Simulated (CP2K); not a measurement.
**CH6AsB (SMILES CB[AsH2]): PM6**

Aim: the vertical electron affinity of CH6AsB at PM6, from 2 runs. 

The calculation is run with CP2K 2026.2.

2 further runs of the same task are left out: 1 that didn't finish, 1 set aside as unsound or not needed.

## Step 1: The molecule

CH6AsB has 9 atoms, charge 0, and is taken as a singlet. As SMILES, `CB[AsH2]`. Geometry: a GFN2-xTB relaxation, a rough one for these elements and not checked as a minimum. This is one conformer, not always the lowest.

Bond lengths: C1–B2 1.567 Å, B2–As3 2.036 Å, C1–H4 1.093 Å, C1–H5 1.088 Å, C1–H6 1.093 Å, B2–H7 1.174 Å, As3–H8 1.508 Å, As3–H9 1.507 Å. Some angles: C1–B2–As3 119.8°, C1–B2–H7 120.1°, As3–B2–H7 120.2°, B2–C1–H4 110.0°, B2–C1–H5 115.5°, B2–C1–H6 110.4°, B2–As3–H8 92.4°, B2–As3–H9 92.0°, H4–C1–H5 107.7°, H4–C1–H6 104.9°.

## Step 2: The energy at PM6

Contents of job.inp:

```
&GLOBAL
   PROJECT job
   RUN_TYPE ENERGY
   PRINT_LEVEL MEDIUM
&END GLOBAL

&FORCE_EVAL
   METHOD Quickstep
   &DFT
      ! Quickstep
      &QS
         METHOD PM6
         EPS_DEFAULT 1.0E-10
         &SE
            &COULOMB
               CUTOFF [angstrom] 50
               RC_RANGE [angstrom] 0
            &END COULOMB
            &EXCHANGE
               CUTOFF [angstrom] 50
               RC_RANGE [angstrom] 0
            &END EXCHANGE
         &END SE
      &END QS
      &POISSON
         PERIODIC NONE
         POISSON_SOLVER ANALYTIC
      &END POISSON
      ! SCF settings
      &SCF
         SCF_GUESS ATOMIC
         EPS_SCF 1.0E-07
         MAX_SCF 80
         ADDED_MOS 8
         &DIAGONALIZATION
            ALGORITHM STANDARD
         &END DIAGONALIZATION
         &MIXING
            METHOD DIRECT_P_MIXING
            ALPHA 0.4
         &END MIXING
      &END SCF
      &PRINT
         &MOMENTS
            PERIODIC F
            REFERENCE COM
            MAX_MOMENT 1
         &END MOMENTS
         &MO ON
            ENERGIES T
            OCCUPATION_NUMBERS T
            NDIGITS 6
            &EACH
               QS_SCF 0
            &END EACH
            ADD_LAST NUMERIC
         &END MO
         &HIRSHFELD OFF
         &END HIRSHFELD
      &END PRINT
   &END DFT
   &SUBSYS
      &CELL
         ABC 13 14.1 13.7
         PERIODIC NONE
      &END CELL
      &COORD
         UNIT bohr
         C     -1.2649827     1.8493049    -1.4237953
         B      0.7043009    -0.1169740    -0.4140012
         As    -0.0511360    -2.1003361     2.7941679
         H     -3.0665720     0.9117551    -1.8026475
         H     -0.7150913     2.8575683    -3.1292731
         H     -1.6912104     3.2524832     0.0302356
         H      2.6029466    -0.4525894    -1.5124234
         H      0.9035914    -4.5332451     1.6560237
         H      2.5781722    -1.6679857     3.8017321
      &END COORD
      &TOPOLOGY
         &CENTER_COORDINATES
         &END CENTER_COORDINATES
      &END TOPOLOGY
   &END SUBSYS
&END FORCE_EVAL
```

On the command line:

```sh
OMP_NUM_THREADS=1 cp2k.psmp -i job.inp -o job.out
```

Log:

```text
CP2K| version string:                                       CP2K version 2026.2
[...]
 GLOBAL| Method name                                                        CP2K
[...]
 GLOBAL| Run type                                                         ENERGY
[...]
                             - Atoms:                                          9
[...]
                             - Spherical basis functions:                     23
[...]
 Number of electrons:                                                         18
[...]
     1 P_Mix/Diag. 0.40E+00    0.0     0.86996243        -9.6036604160 -9.60E+00
[...]
    21 DIIS/Diag.  0.44E-07    0.0     0.00000008       -14.1926409643  2.13E-14
  *** SCF run converged in    21 steps ***
  Core-core repulsion energy [eV]:                            752.51517512826535
  Core Hamiltonian energy [eV]:                              -589.54064894305918
  Two-electron integral energy [eV]:                        -1098.35185480878749
  Electronic energy [eV]:                                   -1138.71657634745293
  Total energy [eV]:                                         -386.20140121918769
  Atomic reference energy [eV]:                               385.13497643393532
  Heat of formation [kcal/mol]:                               -24.59234171788151
[...]
 SE_DIPOLE| Moment [Debye]         -0.25317098       0.01641724       0.17913802
 SE_DIPOLE| Derivative [a.u.]       0.00000000       0.00000000       0.00000000
 ENERGY| Total FORCE_EVAL ( QS ) energy [hartree]            -14.192640964349064
[...]
```

Run time: 0.97 s. Hardware: 1 thread of Intel Xeon 6975P-C (Granite Rapids), shared host; peak memory 0.18 GiB.

## Step 3: The doublet anion

Contents of run.inp:

```
&GLOBAL
   PROJECT run
   RUN_TYPE ENERGY
   PRINT_LEVEL MEDIUM
&END
&FORCE_EVAL
   METHOD QS
   &DFT
      CHARGE -1
      MULTIPLICITY 2
      UKS T
      &QS
         METHOD PM6
         EPS_DEFAULT 1.0E-10
         &SE
            &COULOMB
               CUTOFF [angstrom] 50
               RC_RANGE [angstrom] 0
            &END
            &EXCHANGE
               CUTOFF [angstrom] 50
               RC_RANGE [angstrom] 0
            &END
         &END
      &END
      &POISSON
         PERIODIC NONE
         POISSON_SOLVER ANALYTIC
      &END
      &SCF
         SCF_GUESS ATOMIC
         EPS_SCF 1.0E-07
         MAX_SCF 150
         ADDED_MOS 8
         &DIAGONALIZATION
            ALGORITHM STANDARD
         &END
         &MIXING
            METHOD DIRECT_P_MIXING
            ALPHA 0.4
         &END
      &END
      &PRINT
         &MOMENTS
            PERIODIC F
            REFERENCE COM
            MAX_MOMENT 1
         &END
         &MO ON
            ENERGIES T
            OCCUPATION_NUMBERS T
            NDIGITS 6
            &EACH
               QS_SCF 0
            &END
            ADD_LAST NUMERIC
         &END
         &HIRSHFELD OFF
         &END
      &END
   &END
   &SUBSYS
      &CELL
         ABC 13 14.1 13.7
         PERIODIC NONE
      &END
      &COORD
         UNIT bohr
         C     -1.2649827     1.8493049    -1.4237953
         B      0.7043009    -0.1169740    -0.4140012
         As    -0.0511360    -2.1003361     2.7941679
         H     -3.0665720     0.9117551    -1.8026475
         H     -0.7150913     2.8575683    -3.1292731
         H     -1.6912104     3.2524832     0.0302356
         H      2.6029466    -0.4525894    -1.5124234
         H      0.9035914    -4.5332451     1.6560237
         H      2.5781722    -1.6679857     3.8017321
      &END
      &TOPOLOGY
         &CENTER_COORDINATES
         &END
      &END
   &END
&END
```

On the command line:

```sh
OMP_NUM_THREADS=1 cp2k.psmp -i run.inp > run.out 2>&1
```

Log:

```text
CP2K| version string:                                       CP2K version 2026.2
[...]
 GLOBAL| Method name                                                        CP2K
[...]
 GLOBAL| Run type                                                         ENERGY
[...]
                             - Atoms:                                          9
[...]
                             - Spherical basis functions:                     23
[...]
 Number of electrons:                                                         10
[...]
     1 P_Mix/Diag. 0.40E+00    0.0     0.41034548        -9.1511599736 -9.15E+00
[...]
    26 DIIS/Diag.  0.77E-07    0.0     0.00000004       -14.2107812691 -2.59E-13
  *** SCF run converged in    26 steps ***
  Core-core repulsion energy [eV]:                            752.51517512826535
  Core Hamiltonian energy [eV]:                              -601.50737878736709
  Two-electron integral energy [eV]:                        -1075.40564071022709
  Electronic energy [eV]:                                   -1139.21019914248063
  Total energy [eV]:                                         -386.69502401421533
  Atomic reference energy [eV]:                               385.13497643393532
  Heat of formation [kcal/mol]:                               -35.97555469542149
[...]
 SE_DIPOLE| Moment [Debye]          1.11949562       2.49782364      -4.15994715
 SE_DIPOLE| Derivative [a.u.]       0.00000000       0.00000000       0.00000000
 ENERGY| Total FORCE_EVAL ( QS ) energy [hartree]            -14.210781269069681
[...]
```

Wall time 0.99 s (1 thread of Intel Xeon 6975P-C (Granite Rapids), shared host); peak memory 0.19 GiB.

## Step 4: Outcome

At PM6:

| quantity | value |
| --- | --- |
| singlet CH6AsB: total energy | -14.19264 Eh |
| singlet CH6AsB: dipole moment | 0.31 D |
| singlet CH6AsB: HOMO energy | -8.80 eV |
| singlet CH6AsB: LUMO energy | -0.12 eV |
| singlet CH6AsB: HOMO–LUMO gap | 8.68 eV |
| singlet CH6AsB: heat of formation | -24.6 kcal/mol |
| doublet anion: total energy | -14.21078 Eh |
| doublet anion: HOMO energy (highest over α and β) | -0.86 eV |
| doublet anion: LUMO energy (lowest over α and β) | 6.66 eV |
| doublet anion: heat of formation | -36.0 kcal/mol |
| vertical electron affinity (to the doublet anion) | 0.494 eV |

What this shows: At fixed nuclei the extra electron is bound by 0.49 eV (47.6 kJ/mol). A minimal valence basis can't be trusted even for the sign of an electron affinity.
